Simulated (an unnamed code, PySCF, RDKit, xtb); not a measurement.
# Which structure has the formula C2HSeSi?, part 2 of 2

Task: start from the formula C2HSeSi (odd number of electrons), draw up candidate structures, narrow them down in stages, and characterise the one that lies lowest at 298.15 K.

xtb, the unnamed code and PySCF; isolated molecules. The steps go on from the part before.

## (11) c226a at MP2/def2-TZVPP

Input file input.yaml:

```yaml
crystal:
  periodic: [false, false, false]
  atoms:
    - {symbol: C, position_ang: [-3.249836, -0.456687, 0.882004]}
    - {symbol: C, position_ang: [-2.560183, 0.484559, 1.241948]}
    - {symbol: Se, position_ang: [0.299014, 2.362870, 1.386887]}
    - {symbol: Si, position_ang: [-1.699106, 1.950892, 1.885253]}
    - {symbol: H, position_ang: [-3.840333, -1.294406, 0.552587]}
basis:
  gaussian: {orbitals: def2-TZVPP}
magnetization: {spin_polarized: true, initial_magnetization: 1}
correlation: {method: mp2, frozen_orbitals: {Si: 5, Se: 9, H: 0, C: 1}}
```

Command:

```sh
$ dft run input.yaml --threads 1 --pin off --max-ram 2610MiB --events-out events.jsonl --progress --plain --runs-dir runs
```

Output, shortened:

```text
Warning: RAYON_NUM_THREADS=1 ignored (pool sized by the plan → 1); use --threads N
Functional definition: HF
  name "HF"
[...]
1043 factors; integrals over basis functions are off by at most 8.2e-4 eV
[...]
mean field -75241.15622099 eV, -2765.0614908340 hartree, gradient 5.2e-6 eV, S^2 0.810533; 10 other end points of the search recorded, 0 dependent functions left out
16 core orbitals not correlated: weight in the atoms' cores, before any rotation towards them, 1.000 or more for the frozen orbitals, at most 0.000 for the correlated occupied ones
reference -75241.15622099 eV, -2765.0614908340 hartree; 15, 14 occupied and 135, 136 virtual orbitals, 1043 factors
second order -17.57605794 eV of doubles, -0.00000000 eV of singles
Total energy: -75258.73227893 eV, -2765.7073990497 hartree
```

It took 53 s on 1 thread of Arm Neoverse V1, shared host.

## (12) c690ar at CCSD(T)/def2-SVP

Input file input.yaml:

```yaml
crystal:
  periodic: [false, false, false]
  atoms:
    - {symbol: C, position_ang: [-2.261312, 0.760879, 0.671852]}
    - {symbol: C, position_ang: [-2.096288, 0.374355, 1.969680]}
    - {symbol: Se, position_ang: [-3.335906, 1.121694, -0.691525]}
    - {symbol: Si, position_ang: [-0.462383, 0.661584, 1.295068]}
    - {symbol: H, position_ang: [-2.819333, 0.102403, 2.744355]}
basis:
  gaussian:
    orbitals: def2-SVP
magnetization:
  spin_polarized: true
  initial_magnetization: 1
correlation:
  method: ccsd_t
  frozen_orbitals: {Si: 5, Se: 9, H: 0, C: 1}
scf:
  omitted_lower_state_checks: [cluster_reference]
```

Command:

```sh
$ dft run input.yaml --threads 1 --pin off --max-ram 2610MiB --events-out events.jsonl --progress --plain --runs-dir runs
```

Output, shortened:

```text
Warning: RAYON_NUM_THREADS=1 ignored (pool sized by the plan → 1); use --threads N
Functional definition: HF
  name "HF"
[...]
817 factors; integrals over basis functions are off by at most 1.6e-3 eV
[...]
mean field -75227.40841091 eV, -2764.5562681320 hartree, gradient 1.8e-6 eV, S^2 0.764064; 8 other end points of the search recorded, 0 dependent functions left out
16 core orbitals not correlated: weight in the atoms' cores, before any rotation towards them, 1.000 or more for the frozen orbitals, at most 0.000 for the correlated occupied ones
reference -75227.40841091 eV, -2764.5562681320 hartree; 15, 14 occupied and 52, 53 virtual orbitals, 817 factors
second order -14.78667173 eV of doubles, -0.00000000 eV of singles
cycle   1  -14.77451221 eV  change    1.2e-2 eV  update   1.1e-1
[...]
cycle  12  -15.40137685 eV  change    2.0e-5 eV  update   2.8e-5
perturbative correction -0.68143558 eV, -0.0250422958 hartree
Total energy: -75243.49122334 eV, -2765.1473005874 hartree
Checks for a lower state left out: cluster_reference
```

Wall time 18 s (1 thread of Arm Neoverse V1, shared host).

## (13) Putting it together

Energies in kcal/mol from c226a; G adds the thermal terms to the CCSD(T)/def2-SVP + MP2/def2-TZVPP - MP2/def2-SVP energy. The columns left of the relaxed level are at the tight-binding geometries, except for labels with r, relaxed at the screening level.

| label | SMILES | spin | r2SCAN-D4/def2-SVP | PBE0-D3(BJ)/def2-SVP | HF/def2-SVP | MP2/def2-SVP | CCSD(T)/def2-SVP + MP2/def2-TZVPP - MP2/def2-SVP | G | share at equilibrium | T1 |
| --- | --- | --- | --- | --- | --- | --- | --- | --- | --- | --- |
| c226a | C#C[Si]=[Se] | doublet | 0.0 | 0.0 | 0.0 | 0.0 | 0.0 | 0.0 | 100.0 % | 0.027 |
| c690ar | [Se]=C1C=[Si]1 | doublet | 5.6 | 4.2 | 11.0 | 11.7 | 12.4 | 13.0 | < 0.1 % | 0.021 |

Lowest found: c226a, `C#C[Si]=[Se]`, a doublet of point group Cs. Bond lengths: C1–C2 1.221 Å, C2–Si4 1.818 Å, Se3–Si4 2.100 Å, C1–H5 1.077 Å. Angles: C1–C2–Si4 173.4°, C2–Si4–Se3 121.7°, C2–C1–H5 178.8°.

```xyz
5

C    -3.2498   -0.4567    0.8820
C    -2.5602    0.4846    1.2419
Se    0.2990    2.3629    1.3869
Si   -1.6991    1.9509    1.8853
H    -3.8403   -1.2944    0.5526
```

## (14) Density, orbitals and dipole (PBE0/def2-TZVPD)

Input file input.yaml:

```yaml
basis:
  gaussian: {orbitals: def2-TZVPD}
crystal:
  periodic: [false, false, false]
  atoms:
    - symbol: C
      position_ang: [-3.249836, -0.456687, 0.882004]
    - symbol: C
      position_ang: [-2.560183, 0.484559, 1.241948]
    - symbol: Se
      position_ang: [0.299014, 2.362870, 1.386887]
    - symbol: Si
      position_ang: [-1.699106, 1.950892, 1.885253]
    - symbol: H
      position_ang: [-3.840333, -1.294406, 0.552587]
magnetization: {spin_polarized: true, initial_magnetization: 1}
output: {forces: true, orbitals: {seedname: orbitals}}
hamiltonian: {xc: pbe0}
```

Command:

```sh
$ dft run input.yaml --threads 1 --pin off --max-ram 2610MiB --events-out events.jsonl --progress --plain --runs-dir runs
```

Output, shortened:

```text
Warning: RAYON_NUM_THREADS=1 ignored (pool sized by the plan → 1); use --threads N
Functional definition: PBE0
  name "PBE0"
[...]
1148 factors; their error is unknown
[...]
mean field -75302.41763240 eV, -2767.3128061788 hartree, gradient 5.9e-5 eV, S^2 0.758910; 0 other end points of the search recorded, 0 dependent functions left out
[...]
reference -75302.41766821 eV, -2767.3128074947 hartree; 31, 30 occupied and 152, 153 virtual orbitals, 1148 factors
Total energy: -75302.41766821 eV, -2767.3128074947 hartree
Atom 0 at    -3.249836    -0.456687     0.882004 Å, force     0.380904     0.544611     0.215112 eV/Å
Atom 1 at    -2.560183     0.484559     1.241948 Å, force    -0.480888    -0.646957    -0.244654 eV/Å
Atom 2 at     0.299014     2.362870     1.386887 Å, force    -0.134914    -0.019231     0.039364 eV/Å
Atom 3 at    -1.699106     1.950892     1.885253 Å, force     0.030876    -0.160373    -0.118722 eV/Å
Atom 4 at    -3.840333    -1.294406     0.552587 Å, force     0.204022     0.281950     0.108900 eV/Å
Dipole moment:    -0.468872    -0.319834    -0.031632 e Å
```

Run time: 23 s. Hardware: 1 thread of Arm Neoverse V1, shared host; peak memory 0.54 GiB.

## (15) Frequencies after a tight-binding relaxation (GFN2-xTB)

Input file start.xyz:

```xyz
5
c226a
C     -3.249836    -0.456687     0.882004
C     -2.560183     0.484559     1.241948
Se     0.299014     2.362870     1.386887
Si    -1.699106     1.950892     1.885253
H     -3.840333    -1.294406     0.552587
```

Command:

```sh
$ xtb start.xyz --gfn 2 --ohess tight --uhf 1
```

Output, shortened:

```text
* xtb version 6.7.1
[...]
          :  # basis functions                  29          :
[...]
          :  # electrons                        19          :
[...]
          :  Hamiltonian                  GFN2-xTB          :
[...]
          :  net charge                          0          :
          :  unpaired electrons                  1          :
[...]
   *** convergence criteria satisfied after 15 iterations ***
[...]
   *** GEOMETRY OPTIMIZATION CONVERGED AFTER 11 ITERATIONS ***
[...]
   *** convergence criteria satisfied after 3 iterations ***
[...]
         ::                     SUMMARY                     ::
         :::::::::::::::::::::::::::::::::::::::::::::::::::::
         :: total energy              -9.601050683991 Eh    ::
         :: gradient norm              0.000313820371 Eh/a0 ::
         :: HOMO-LUMO gap              1.354333846851 eV    ::
         ::.................................................::
         :: SCC energy                -9.762469914850 Eh    ::
         :: -> isotropic ES            0.016428036856 Eh    ::
         :: -> anisotropic ES         -0.001581006220 Eh    ::
         :: -> anisotropic XC          0.003288018059 Eh    ::
         :: -> dispersion             -0.003433893983 Eh    ::
         :: repulsion energy           0.161419230859 Eh    ::
         :: add. restraining           0.000000000000 Eh    ::
         :: total charge               0.000000000165 e     ::
         :::::::::::::::::::::::::::::::::::::::::::::::::::::
[...]
        10        1.0000           -0.3357515              -9.1363 (HOMO)
        11                         -0.2859806              -7.7819 (LUMO)
[...]
     #   Z          covCN         q      C6AA      α(0)
     1   6          1.910    -0.060    32.726     9.239
     2   6          1.862    -0.091    33.644     9.369
     3  34          0.885    -0.402   240.035    27.152
     4  14          1.768     0.463   181.458    28.629
     5   1          0.928     0.090     1.877     2.142
[...]
          | TOTAL ENERGY               -9.601050683987 Eh   |
          | TOTAL ENTHALPY             -9.575455589201 Eh   |
          | TOTAL FREE ENERGY          -9.612012601232 Eh   |
          | GRADIENT NORM               0.000313795259 Eh/α |
[...]
```

## (16) Electronic excitations (TD-PBE0/def2-SVPD)

start.xyz: that of step 15 with these lines changed.

```diff
@@ -1,3 +1,3 @@
 5
-c226a
+
 C     -3.249836    -0.456687     0.882004
```

Input file run.py:

```python
# C#C[Si]=[Se]
from pyscf import gto, dft, tdscf

mol = gto.M(
    atom='start.xyz',
    basis='def2-svpd',
    charge=0,
    spin=1,
    verbose=3,
    max_memory=1860,
)

myscf = dft.UKS(mol, xc='pbe0')
myscf = myscf.density_fit(auxbasis='def2-universal-jkfit')
myscf.grids.level = 2
myscf.max_cycle = 100
myscf.kernel()
if not myscf.converged:
    myscf = myscf.newton().run(myscf.mo_coeff, myscf.mo_occ)

e_tot = myscf.e_tot
print('E(%s) = %.9f' % ('PBE0', e_tot))

td = myscf.TDA()
td.nstates = 5
td.kernel()
td.analyze()
roots = td.e * 27.211386
osc = td.oscillator_strength()
print('state   eV      nm      f')
for i, (w, f) in enumerate(zip(roots, osc), 1):
    print('%3d %9.4f %8.1f %9.5f' % (i, w, 1239.842 / w, f))
```

Command:

```sh
$ OMP_NUM_THREADS=1 python run.py
```

Output:

```text
WARN: HOMO -0.202231099407006 >= LUMO -0.202231099407008

converged SCF energy = -2766.83890086047  <S^2> = 0.75791565  2S+1 = 2.0079001
E(PBE0) = -2766.838900860
Excitation energies (eV)
[1.94848817 2.04672284 2.13340891 2.75268064 2.89861167]

** Excitation energies and oscillator strengths **
state   eV      nm      f
  1    1.9485    636.3   0.01523
  2    2.0467    605.8   0.00037
  3    2.1334    581.2   0.00507
  4    2.7527    450.4   0.00192
  5    2.8986    427.7   0.00010
```

The roots found:

| excited state | energy (eV) | strength |
| --- | --- | --- |
| 1 | 1.948 | 0.0152 |
| 2 | 2.047 | 0.0004 |
| 3 | 2.133 | 0.0051 |
| 4 | 2.753 | 0.0019 |
| 5 | 2.899 | 0.0001 |

## (17) The cation at the same geometry (PBE0/def2-TZVPD)

Input file input.yaml:

```yaml
crystal:
  periodic: [false, false, false]
  atoms:
    - {symbol: C, position_ang: [-3.249836, -0.456687, 0.882004]}
    - {symbol: C, position_ang: [-2.560183, 0.484559, 1.241948]}
    - {symbol: Se, position_ang: [0.299014, 2.362870, 1.386887]}
    - {symbol: Si, position_ang: [-1.699106, 1.950892, 1.885253]}
    - {symbol: H, position_ang: [-3.840333, -1.294406, 0.552587]}
basis:
  gaussian:
    orbitals: def2-TZVPD
total_charge: 1
hamiltonian:
  xc: pbe0
```

Command:

```sh
$ dft run input.yaml --threads 1 --pin off --max-ram 2610MiB --events-out events.jsonl --progress --plain --runs-dir runs
```

Output:

```text
Warning: RAYON_NUM_THREADS=1 ignored (pool sized by the plan → 1); use --threads N
Functional definition: PBE0
  name "PBE0"
  parameter a = 0.25
  parameter kappa = 0.804
  parameter beta = 0.06672455060314922
  exchange = (1 - a)*pbe_x(kappa = kappa, mu = beta*pi^2/3) + a*exact_x
  correlation = pbe_c(beta = beta)
1148 factors; their error is unknown
mean field evaluation 1: about -75282.4387 eV, gradient 6.3e1 eV
mean field evaluation 2: about -75193.2087 eV, gradient 1.3e2 eV
mean field evaluation 4: about -75290.6626 eV, gradient 2.9e1 eV
mean field evaluation 8: about -75293.4124 eV, gradient 5.2e-1 eV
mean field evaluation 16: about -75293.7117 eV, gradient 4.6e-4 eV
mean field -75293.71174781 eV, -2766.9928708211 hartree, gradient 6.2e-5 eV, S^2 0.000000; 0 other end points of the search recorded, 0 dependent functions left out
reference -75293.71177570 eV, -2766.9928718462 hartree; 30, 30 occupied and 153, 153 virtual orbitals, 1148 factors
Total energy: -75293.71177570 eV, -2766.9928718462 hartree
```

It took 8.4 s on 1 thread of Arm Neoverse V1, shared host.

Difference from the parent: 8.71 eV. Only this spin of the product was run; a higher spin can lie lower.

## (18) The anion at the same geometry (PBE0/def2-TZVPD)

Input file input.yaml:

```yaml
crystal:
  periodic: [false, false, false]
  atoms:
    - symbol: C
      position_ang: [-3.249836, -0.456687, 0.882004]
    - symbol: C
      position_ang: [-2.560183, 0.484559, 1.241948]
    - symbol: Se
      position_ang: [0.299014, 2.362870, 1.386887]
    - symbol: Si
      position_ang: [-1.699106, 1.950892, 1.885253]
    - symbol: H
      position_ang: [-3.840333, -1.294406, 0.552587]
basis:
  gaussian:
    orbitals: def2-TZVPD
total_charge: -1
hamiltonian:
  xc: {name: PBE0}
scf:
  lower_state_search: "off"
```

Command:

```sh
$ dft run input.yaml --threads 1 --pin off --max-ram 2610MiB --events-out events.jsonl --progress --plain --runs-dir runs
```

Output, shortened:

```text
Warning: RAYON_NUM_THREADS=1 ignored (pool sized by the plan → 1); use --threads N
Functional definition: PBE0
  name "PBE0"
[...]
1148 factors; their error is unknown
[...]
mean field -75304.48809097 eV, -2767.3888941277 hartree, gradient 2.8e-6 eV, S^2 0.000000; 0 other end points of the search recorded, 0 dependent functions left out
reference -75304.48812495 eV, -2767.3888953764 hartree; 31, 31 occupied and 152, 152 virtual orbitals, 1148 factors
Total energy: -75304.48812495 eV, -2767.3888953764 hartree
Checks for a lower state left out: stability, starts, cluster_reference, orbital_swaps, neighbouring_geometries, increment
```

Run time: 4.8 s. Hardware: 1 thread of Arm Neoverse V1, shared host.

Parent less the species with the added electron: 2.07 eV.

## (19) The quartet at the same geometry (PBE0/def2-TZVPD)

Input file input.yaml:

```yaml
crystal:
  periodic: [false, false, false]
  atoms:
    - {symbol: C, position_ang: [-3.249836, -0.456687, 0.882004]}
    - {symbol: C, position_ang: [-2.560183, 0.484559, 1.241948]}
    - {symbol: Se, position_ang: [0.299014, 2.362870, 1.386887]}
    - {symbol: Si, position_ang: [-1.699106, 1.950892, 1.885253]}
    - {symbol: H, position_ang: [-3.840333, -1.294406, 0.552587]}
basis:
  gaussian:
    orbitals: def2-TZVPD
magnetization:
  spin_polarized: true
  initial_magnetization: 3
hamiltonian:
  xc: {name: PBE0}
```

Command:

```sh
$ dft run input.yaml --threads 1 --pin off --max-ram 2610MiB --events-out events.jsonl --progress --plain --runs-dir runs
```

Output:

```text
Warning: RAYON_NUM_THREADS=1 ignored (pool sized by the plan → 1); use --threads N
Functional definition: PBE0
  name "PBE0"
  parameter a = 0.25
  parameter kappa = 0.804
  parameter beta = 0.06672455060314922
  exchange = (1 - a)*pbe_x(kappa = kappa, mu = beta*pi^2/3) + a*exact_x
  correlation = pbe_c(beta = beta)
1148 factors; their error is unknown
mean field evaluation 1: about -75286.8496 eV, gradient 4.6e1 eV
mean field evaluation 2: about -75131.4534 eV, gradient 1.2e2 eV
mean field evaluation 4: about -75298.5508 eV, gradient 1.4e1 eV
mean field evaluation 8: about -75299.6832 eV, gradient 3.1e-1 eV
mean field evaluation 16: about -75299.9835 eV, gradient 2.9e-3 eV
mean field evaluation 32: about -75299.9835 eV, gradient 1.5e-3 eV
mean field -75299.98349347 eV, -2767.2233532229 hartree, gradient 5.3e-6 eV, S^2 3.768619; 2 other end points of the search recorded, 0 dependent functions left out
reference -75299.98352841 eV, -2767.2233545072 hartree; 32, 29 occupied and 151, 154 virtual orbitals, 1148 factors
Total energy: -75299.98352841 eV, -2767.2233545072 hartree
```

Run time: 90 s. Hardware: 1 thread of Arm Neoverse V1, shared host; peak memory 0.81 GiB.

It lies 2.43 eV above the doublet.

## (20) Stability of the SCF solution (PBE0/def2-SVP)

Input file calc.py:

```python
from pyscf import gto, dft

molecule = gto.Mole()
molecule.atom = '''
C   -3.249836  -0.456687   0.882004
C   -2.560183   0.484559   1.241948
Se   0.299014   2.362870   1.386887
Si  -1.699106   1.950892   1.885253
H   -3.840333  -1.294406   0.552587
'''
molecule.verbose = 3
molecule.spin = 1
molecule.basis = 'def2-svp'
molecule.max_memory = 1860
molecule.charge = 0
molecule.build()

mf = dft.UKS(molecule)
mf.xc = 'pbe0'
mf = mf.density_fit(auxbasis='def2-universal-jkfit')
mf.max_cycle = 100
mf.grids.level = 3
mf.kernel()
if not mf.converged:
    mf = mf.newton().run(mf.mo_coeff, mf.mo_occ)

e_final = mf.e_tot
print('E(%s) = %.9f' % ('PBE0', e_final))
mo_i, mo_e, stable_i, stable_e = mf.stability(internal=True, external=True, return_status=True)
print('stable: internal', stable_i, 'external', stable_e)
```

Command:

```sh
$ OMP_NUM_THREADS=1 python calc.py
```

Output:

```text
WARN: HOMO -0.20189726766933 >= LUMO -0.201897267669326

converged SCF energy = -2766.83222812119  <S^2> = 0.75719123  2S+1 = 2.0071783
E(PBE0) = -2766.832228121
<class 'pyscf.df.df_jk.DFUKS'> wavefunction is stable in the internal stability analysis
<class 'pyscf.df.df_jk.DFUKS'> wavefunction is stable in the real -> complex stability analysis
<class 'pyscf.df.df_jk.DFUKS'> wavefunction has an UHF/UKS -> GHF/GKS instability
stable: internal True external False
```

The stability test raises a flag; for an open shell a flag towards a general spinor solution can be the free rotation of the spin.

## (21) Results

The summary covers parts 1 to 2.

| quantity | value |
| --- | --- |
| lowest structure found | C#C[Si]=[Se], doublet, Cs |
| next finalist | [Se]=C1C=[Si]1, doublet, 13.0 kcal/mol higher in G |
| share at equilibrium, among the finalists | 100.0 % |
| funnel | 79 starts, 30 minima at GFN2-xTB, 4 screening runs, 2 rescued, 3 relaxed, 2 ranked |
| harmonic wavenumbers, lowest and highest (PBE0-D3(BJ)/def2-SVP) | 100 and 3468 cm⁻¹ |
| rotational constants, same geometry | 0.6369, 0.04991, 0.04628 cm⁻¹ |
| dipole moment (PBE0/def2-TZVPD) | 2.73 D |
| HOMO energy (highest over α and β) (PBE0/def2-TZVPD) | -6.70 eV |
| LUMO energy (lowest over α and β) (PBE0/def2-TZVPD) | -3.76 eV |
| lowest excitation (TD-PBE0/def2-SVPD) | 1.95 eV (f = 0.015) |
| vertical ionisation energy (to the singlet cation) | 8.71 eV |
| vertical electron affinity | 2.07 eV |
| vertical quartet less doublet | +2.43 eV |

What this shows: The search ends on `C#C[Si]=[Se]`. Among the finalists first place is clear (13.0 kcal/mol); structures outside the list aren't covered. r2SCAN-D4/def2-SVP, PBE0-D3(BJ)/def2-SVP, HF/def2-SVP and MP2/def2-SVP already put its bonding pattern lowest among the structures in one piece. The stability test raises a flag; for an open shell a flag towards a general spinor solution can be the free rotation of the spin. The search is not exhaustive (a finite list of starts, one conformer a finalist), so a lower isomer can't be ruled out.
